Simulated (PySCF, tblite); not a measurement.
**C8H9ClGe: geometry, infrared bands and NMR shifts**

Aim: predict the infrared bands and NMR shifts of C8H9ClGe (`C#C/C=[CH]/[GeH2]/[C](Cl)=C/C=C`).

The runs use tblite 0.8.0 and PySCF 2.14.0, with density-fitted response routines of our own; the level of theory stands in each step. All values are computed, except where a source is named. Atoms count from 0, in the outputs and in this text.

## (1) Starting geometry

19 atoms, charge 0, multiplicity 1; geometry from: force field or distance geometry start.

Bonds of the start (Å): C0–C1 1.21, C1–C2 1.44, C2–C3 1.35, C3–Ge4 1.92, Ge4–C5 1.93, C5–Cl6 1.75, C5–C7 1.31, C7–C8 1.44, C8–C9 1.32, C0–H10 1.07, C2–H11 1.07, C3–H12 1.06, Ge4–H13 1.55, Ge4–H14 1.55, C7–H15 1.09, C8–H16 1.10, C9–H17 1.09, C9–H18 1.10.

## (2) Relaxing the molecule with GFN2-xTB

Job settings and geometry (Å):

```
{"job": {"kind": "relax", "xc": "GFN2-xTB", "basis": "xTB"}, "charge": 0, "multiplicity": 1}
C      4.746100     1.977200    -0.410000
C      3.885700     1.185000    -0.104800
C      2.903000     0.204000     0.292200
C      1.935700    -0.166500    -0.578600
Ge     0.636400    -1.467400    -0.009100
C     -0.921900    -0.615700     0.759200
Cl    -0.755500    -0.079100     2.420800
C     -2.029400    -0.443800     0.074500
C     -3.143100     0.191500     0.724900
C     -4.320800     0.428300     0.176900
H      5.483500     2.705000    -0.680100
H      2.939900    -0.203800     1.285800
H      1.942300     0.279600    -1.544600
H      0.225900    -2.357800    -1.215400
H      1.180800    -2.416300     1.090600
H     -2.070700    -0.803200    -0.950300
H     -3.006400     0.515700     1.764900
H     -5.085900     0.924700     0.782800
H     -4.555600     0.151900    -0.857000
```

Command:

```bash
> OMP_NUM_THREADS=1 python probes_run.py task.json out
```

The driver reads the jobs from task.json and runs them one after another.

What it wrote:

```text
step      E/eV     max force
  0    -762.25410    1.718
  1    -762.36498    1.149
  2    -762.42254    1.374
  3    -762.42707    2.112
  4    -762.47088    0.398
  5    -762.48769    0.394
  6    -762.51074    0.652
  7    -762.52267    0.356
  8    -762.53448    0.273
  9    -762.54495    0.383
 10    -762.55206    0.275
 11    -762.55583    0.177
 12    -762.55904    0.136
 13    -762.56251    0.211
 14    -762.56550    0.162
 15    -762.56722    0.093
 16    -762.56843    0.093
 17    -762.56995    0.160
 18    -762.57179    0.177
 19    -762.57330    0.101
 20    -762.57412    0.064
 21    -762.57457    0.054
 22    -762.57499    0.075
 23    -762.57546    0.060
 24    -762.57590    0.055
 25    -762.57627    0.051
 26    -762.57659    0.046
 27    -762.57687    0.041
 28    -762.57712    0.040
 29    -762.57734    0.036
 30    -762.57757    0.045
 31    -762.57786    0.050
 32    -762.57821    0.048
 33    -762.57861    0.061
 34    -762.57899    0.052
 35    -762.57930    0.042
 36    -762.57955    0.039
 37    -762.57980    0.040
 38    -762.58013    0.056
 39    -762.58056    0.054
 40    -762.58098    0.049
 41    -762.58128    0.042
 42    -762.58153    0.043
 43    -762.58183    0.046
 44    -762.58225    0.059
 45    -762.58264    0.049
 46    -762.58285    0.027
 47    -762.58295    0.025
 48    -762.58304    0.028
 49    -762.58318    0.033
 50    -762.58336    0.036
 51    -762.58351    0.026
 52    -762.58362    0.023
 53    -762.58372    0.025
 54    -762.58387    0.033
 55    -762.58407    0.041
 56    -762.58431    0.042
 57    -762.58458    0.051
 58    -762.58489    0.063
 59    -762.58526    0.057
 60    -762.58565    0.043
 61    -762.58595    0.037
 62    -762.58613    0.025
 63    -762.58626    0.027
 64    -762.58639    0.031
 65    -762.58654    0.030
 66    -762.58668    0.038
 67    -762.58683    0.040
 68    -762.58701    0.035
 69    -762.58724    0.044
 70    -762.58754    0.046
 71    -762.58788    0.044
 72    -762.58820    0.039
 73    -762.58846    0.032
 74    -762.58865    0.032
 75    -762.58881    0.028
 76    -762.58899    0.039
 77    -762.58923    0.045
 78    -762.58946    0.035
 79    -762.58960    0.031
 80    -762.58970    0.030
 81    -762.58978    0.018
 82    -762.58987    0.017
 83    -762.58994    0.021
 84    -762.59002    0.018
 85    -762.59007    0.018
 86    -762.59011    0.015
 87    -762.59015    0.011
 88    -762.59018    0.010
 89    -762.59020    0.008
```

The steps of the relaxation: (not every step is listed)

| step | energy from step 0 (eV) | largest force (eV/Å) |
| --- | --- | --- |
| 0 | 0.0000 | 1.7177 |
| 1 | -0.1109 | 1.1493 |
| 2 | -0.1684 | 1.3741 |
| 3 | -0.1730 | 2.1120 |
| 4 | -0.2168 | 0.3984 |
| 5 | -0.2336 | 0.3943 |
| 6 | -0.2566 | 0.6523 |
| 7 | -0.2686 | 0.3559 |
| 8 | -0.2804 | 0.2731 |
| 15 | -0.3131 | 0.0931 |
| 22 | -0.3209 | 0.0749 |
| 29 | -0.3232 | 0.0364 |
| 36 | -0.3255 | 0.0392 |
| 43 | -0.3277 | 0.0457 |
| 50 | -0.3293 | 0.0361 |
| 57 | -0.3305 | 0.0506 |
| 64 | -0.3323 | 0.0309 |
| 71 | -0.3338 | 0.0435 |
| 78 | -0.3354 | 0.0347 |
| 84 | -0.3359 | 0.0180 |
| 85 | -0.3360 | 0.0180 |
| 86 | -0.3360 | 0.0148 |
| 87 | -0.3361 | 0.0114 |
| 88 | -0.3361 | 0.0100 |
| 89 | -0.3361 | 0.0081 |

Close pairs (by a distance rule), those that changed most:

```csv
bond,before (Å),after (Å),change (Å)
Ge4–H14,1.551,1.501,-0.050
Ge4–H13,1.555,1.505,-0.049
C1–C2,1.444,1.408,-0.036
C5–Cl6,1.754,1.727,-0.027
C5–C7,1.313,1.335,+0.022
C0–H10,1.071,1.049,-0.022
C3–H12,1.064,1.083,+0.019
C9–H17,1.095,1.076,-0.019
```

The next job starts from the end point, and lists it.

## (3) Infrared spectrum with GFN2-xTB

Job settings and geometry (Å):

```
{"job": {"kind": "ir", "xc": "GFN2-xTB", "basis": "xTB"}, "charge": 0, "multiplicity": 1}
C      4.731529     2.014376    -0.318270
C      3.965967     1.122866    -0.066835
C      3.051749     0.093641     0.230200
C      1.967438    -0.160390    -0.506874
Ge     0.650913    -1.509999    -0.038752
C     -0.899938    -0.599494     0.724170
Cl    -0.476406     0.153613     2.219737
C     -2.117594    -0.467928     0.192782
C     -3.219593     0.277079     0.748938
C     -4.399950     0.393790     0.147317
H      5.404954     2.789464    -0.533962
H      3.277288    -0.497847     1.110957
H      1.775541     0.452700    -1.379169
H      0.201035    -2.300444    -1.237889
H      1.214451    -2.429824     1.004715
H     -2.293118    -0.969462    -0.751908
H     -3.040757     0.759851     1.699901
H     -5.203914     0.963432     0.579823
H     -4.599398    -0.076172    -0.802013
```

What it wrote:

```text
mode    cm-1     km/mol
  1      19.5      0.16
  2      25.1      0.12
  3      67.3      0.07
  4     104.9      0.10
  5     107.4      0.23
  6     125.3      0.15
  7     134.9      0.32
  8     170.2      1.84
  9     202.9      7.10
 10     217.7      0.74
 11     300.5     12.25
 12     356.5      2.21
 13     358.9      3.19
 14     393.4      6.69
 15     403.2     19.81
 16     449.6     61.20
 17     594.9      5.16
 18     620.3     31.23
 19     629.8     19.86
 20     652.2     11.35
 21     658.5     14.51
 22     674.0    290.36
 23     728.6     32.26
 24     740.8     30.56
 25     798.1    167.45
 26     829.5     67.08
 27     842.7      7.24
 28     888.8      7.74
 29     947.2      0.58
 30     987.8     18.96
 31    1013.0     14.10
 32    1027.5      1.12
 33    1168.9      6.59
 34    1170.1      8.48
 35    1232.3      4.52
 36    1270.5      2.16
 37    1289.3      0.51
 38    1406.5      0.59
 39    1610.1     18.06
 40    1615.0     18.08
 41    1656.8      0.48
 42    1944.1    300.94
 43    2018.6    428.08
 44    2245.1      2.56
 45    3014.8     18.09
 46    3027.4     35.87
 47    3029.3     15.20
 48    3074.0     23.52
 49    3100.1     24.26
 50    3133.7     37.71
 51    3393.5      4.67
```

The strongest bands and the atoms that carry them (share of the mass-weighted mode):

| cm⁻¹ | km/mol | atoms |
| --- | --- | --- |
| 450 | 61.2 | H13 30 %, H14 27 % |
| 674 | 290.4 | H14 48 %, H13 33 % |
| 798 | 167.4 | H14 49 %, H13 47 % |
| 830 | 67.1 | C5 79 % |
| 1944 | 300.9 | H13 71 %, H14 28 % |
| 2019 | 428.1 | H14 70 %, H13 28 % |
| 3027 | 35.9 | H12 90 % |
| 3134 | 37.7 | H17 71 %, H18 17 % |

## (4) Nuclear shieldings: PBE0/pcSseg-1

Settings changed since step 3:

```diff
@@ -1,2 +1,2 @@
-{"job": {"kind": "ir", "xc": "GFN2-xTB", "basis": "xTB"}, "charge": 0, "multiplicity": 1}
+{"job": {"kind": "nmr", "xc": "PBE0", "basis": "pcSseg-1"}, "charge": 0, "multiplicity": 1}
 C      4.731529     2.014376    -0.318270
```

With the program's defaults for keys left out, this is: GIAO PBE0/pcSseg-1 NMR shielding, non-relativistic, gas phase.

What it wrote:

```text
coarse grid: 77424 points
cycle   1  E = -2846.1701179740  dE =  7.074e-01  |g| = 9.442e-01  |ddm| = 4.476e+00
cycle   2  E = -2846.1377328083  dE =  3.239e-02  |g| = 9.770e-01  |ddm| = 1.258e+00
cycle   3  E = -2846.2522675144  dE = -1.145e-01  |g| = 1.892e-01  |ddm| = 8.170e-01
cycle   4  E = -2846.2596090569  dE = -7.342e-03  |g| = 9.608e-02  |ddm| = 2.756e-01
cycle   5  E = -2846.2618120148  dE = -2.203e-03  |g| = 1.315e-02  |ddm| = 8.966e-02
cycle   6  E = -2846.2618420524  dE = -3.004e-05  |g| = 5.708e-03  |ddm| = 1.835e-02
cycle   7  E = -2846.2618501884  dE = -8.136e-06  |g| = 2.148e-03  |ddm| = 7.101e-03
final grid: 162800 points
cycle   8  E = -2846.2618868712  dE =  2.772e-06  |g| = 3.884e-03  |ddm| = 6.148e-03
cycle   9  E = -2846.2618749603  dE =  1.191e-05  |g| = 7.681e-03  |ddm| = 9.081e-03
cycle  10  E = -2846.2618908007  dE = -1.584e-05  |g| = 7.109e-04  |ddm| = 6.067e-03
cycle  11  E = -2846.2618909180  dE = -1.172e-07  |g| = 1.054e-04  |ddm| = 5.423e-04
cycle  12  E = -2846.2618909207  dE = -2.746e-09  |g| = 1.598e-05  |ddm| = 1.094e-04
cycle  13  E = -2846.2618909207  dE = -4.229e-11  |g| = 6.124e-06  |ddm| = 1.682e-05
converged SCF energy = -2846.2618909207

GIAO shielding tensors (ppm)
atom      isotropic    diamagn.    paramagn.     s11        s22        s33       span
  0 C       95.853     257.710    -161.857     42.324     47.289    197.947    155.623
  1 C       99.664     249.940    -150.276     -2.882      1.603    300.271    303.152
  2 C       50.651     258.479    -207.828    -65.475     63.245    154.183    219.658
  3 C       37.992     261.589    -223.597    -80.648     26.890    167.734    248.381
  4 Ge    1458.686    2754.695   -1296.009   1425.251   1454.144   1496.665     71.414
  5 C       41.803     263.222    -221.419    -44.471     48.659    121.221    165.692
  6 Cl     718.493    1149.985    -431.492    464.839    802.020    888.621    423.781
  7 C       40.787     253.907    -213.120    -73.723     62.862    133.223    206.946
  8 C       47.997     254.401    -206.404    -71.050     48.018    167.023    238.073
  9 C       58.532     251.998    -193.465    -49.832     63.817    161.613    211.445
 10 H       28.795      33.576      -4.782     24.944     25.186     36.253     11.309
 11 H       25.275      28.766      -3.491     22.001     23.500     30.325      8.324
 12 H       24.782      33.574      -8.792     21.580     24.069     28.698      7.118
 13 H       27.122      29.801      -2.679     20.448     22.292     38.626     18.177
 14 H       27.309      29.408      -2.099     21.551     22.580     37.796     16.244
 15 H       24.949      35.268     -10.319     21.474     22.453     30.919      9.445
 16 H       24.439      31.638      -7.199     20.712     21.299     31.307     10.595
 17 H       26.022      26.665      -0.643     23.510     24.939     29.617      6.107
 18 H       26.065      30.531      -4.466     22.685     25.139     30.370      7.686
```

Run time: 2.3 min. Hardware: 1 thread of Arm Neoverse N1, shared host; peak memory 1.1 GiB.

Shifts follow as δ = σ(reference) − σ, with reference shieldings (ppm) from runs at the same level and on the same kind of geometry: 1H TMS 31.72, 13C TMS 186.9, 73Ge GeMe4 1331, 35Cl HCl 950. The references are single molecules in the gas phase. Atoms listed in one row are averaged.

| atoms | environment | σ (ppm) | δ (ppm) |
| --- | --- | --- | --- |
| C3 | alkene CH | 38.0 | 148.9 |
| C7 | alkene CH | 40.8 | 146.1 |
| C5 | fully substituted alkene carbon | 41.8 | 145.1 |
| C8 | alkene CH | 48.0 | 138.9 |
| C2 | alkene CH | 50.7 | 136.3 |
| C9 | terminal =CH2 carbon | 58.5 | 128.4 |
| C0 | terminal alkyne carbon | 95.9 | 91.1 |
| C1 | alkyne carbon | 99.7 | 87.3 |
| H16 | hydrogen on an alkene CH | 24.44 | 7.28 |
| H12 | hydrogen on an alkene CH | 24.78 | 6.93 |
| H15 | hydrogen on an alkene CH | 24.95 | 6.77 |
| H11 | hydrogen on an alkene CH | 25.28 | 6.44 |
| H17 | hydrogen on a terminal =CH2 carbon | 26.02 | 5.69 |
| H18 | hydrogen on a terminal =CH2 carbon | 26.06 | 5.65 |
| H13, H14 | hydrogen on a germanium bonded to 2 C | 27.22 | 4.50 |
| H10 | hydrogen on a terminal alkyne carbon | 28.79 | 2.92 |
| Ge4 | germanium bonded to 2 C, 2 H | 1459 | -128 |
| Cl6 | chlorine bonded to C | 718 | 231 |

Charges from the same density, by scheme (e):

```csv
atoms,Mulliken,IAO,Hirshfeld,ESP fit
C0,-0.34,-0.23,-0.10,-0.45
C1,0.31,-0.02,-0.04,0.07
C2,-0.16,-0.14,-0.03,-0.11
C3,-0.40,-0.37,-0.12,-0.26
Ge4,0.70,0.66,0.33,0.28
C5,-0.48,-0.26,-0.08,-0.18
Cl6,-0.09,-0.03,-0.02,-0.05
C7,-0.03,-0.15,-0.06,-0.05
C8,-0.16,-0.14,-0.05,-0.05
C9,-0.13,-0.30,-0.08,-0.45
```

Mayer bond orders: C0–C1 2.37, C1–C2 1.13, C2–C3 1.78, C3–Ge4 0.90, Ge4–C5 0.75, C5–Cl6 1.05, C5–C7 1.75, C7–C8 1.11, C8–C9 1.90.

The fields below are evaluated on a grid from the run's orbitals.

Frontier orbitals at PBE0/pcSseg-1, with the share of their density that lies nearest to each atom:

```csv
orbital,energy (eV),lies on
HOMO,-6.84,"C5, C9 about 22 % each; Cl6 16 %; C7 16 %"
LUMO,-1.56,"C3, C5 about 14 % each; C2, C7, C9 about 11 % each; C0 8 %"
```

ELF in a plane through or near 7 of the atoms.

Ten even steps from '0' (0.00) to '9' (0.99):
```
0000000000000000000000000000
0000000000000000000000000000
0000000000000000000000000000
0000200000000000000000000000
0008982310000000000000200000
0029995530000000002314860000
0019975750000000005658991000
0004824861000000016868992000
0001578262331024556833740000
0001467575653057747466300000
0000245767356266746135200000
0000001369494164476001000000
0000000255663622055000000000
0000000132333621011000000000
0000000000022262000000000000
0000000000012562000000000000
0000000000000120000000000000
0000000000000000000000000000
0000000000000000000000000000
0000000000000000000000000000
```
The map spans 16.6 Å across and 10.1 Å up, centred on the molecule. Atoms in the plane (x, y in Å): C0 (-4.9, 1.5), C1 (-4.1, 0.7), C3 (-2.0, -0.4), Ge4 (-0.5, -1.6), C7 (2.2, -0.2), C9 (4.3, 0.8), H10 (-5.7, 2.2).

On the surface of density 0.002 e/bohr³ the electrostatic potential runs from -0.72 V near C1 to 1.32 V near H10.

## (5) Outcome

| quantity | value |
| --- | --- |
| strongest single infrared mode (GFN2-xTB) | 2019 cm⁻¹, 428 km/mol |
| zero-point energy (GFN2-xTB) | 80.7 kcal/mol |
| 13C shifts against TMS (PBE0/pcSseg-1) | 148.9, 146.1, 145.1, 138.9, 136.3, 128.4, 91.1, 87.3 ppm |
| 1H shifts against TMS (PBE0/pcSseg-1, means over atoms taken as alike) | 7.28, 6.93, 6.77, 6.44, 5.69, 5.65, 4.50, 2.92 ppm |
| 73Ge shifts against GeMe4 (PBE0/pcSseg-1) | -128 ppm |
| 35Cl shifts against HCl (PBE0/pcSseg-1) | 231 ppm |
| surface potential, least and greatest | -0.72 V and 1.32 V |

**Reading.** Over 89 steps the energy fell by 0.336 eV; of the close pairs, Ge4–H14 changed most, 1.551 to 1.501 Å. All 51 modes are real, so the xTB geometry is a minimum. The strongest single mode, at 2019 cm⁻¹, moves mainly H14. Unscaled tight-binding wavenumbers are off by several per cent, some by more. Its intensities can rank the bands wrongly. At PBE0/pcSseg-1: The widest tensor belongs to Cl6: span 424 ppm, with a paramagnetic part of -431 ppm. By nearest atom (PBE0/pcSseg-1), the HOMO sits on C5, C9 about 22 % each; Cl6 16 % and the LUMO on C3, C5 about 14 % each; C2, C7, C9 about 11 % each. Spin-orbit coupling is left out, which matters for shieldings and couplings at and beside the heavy atoms.
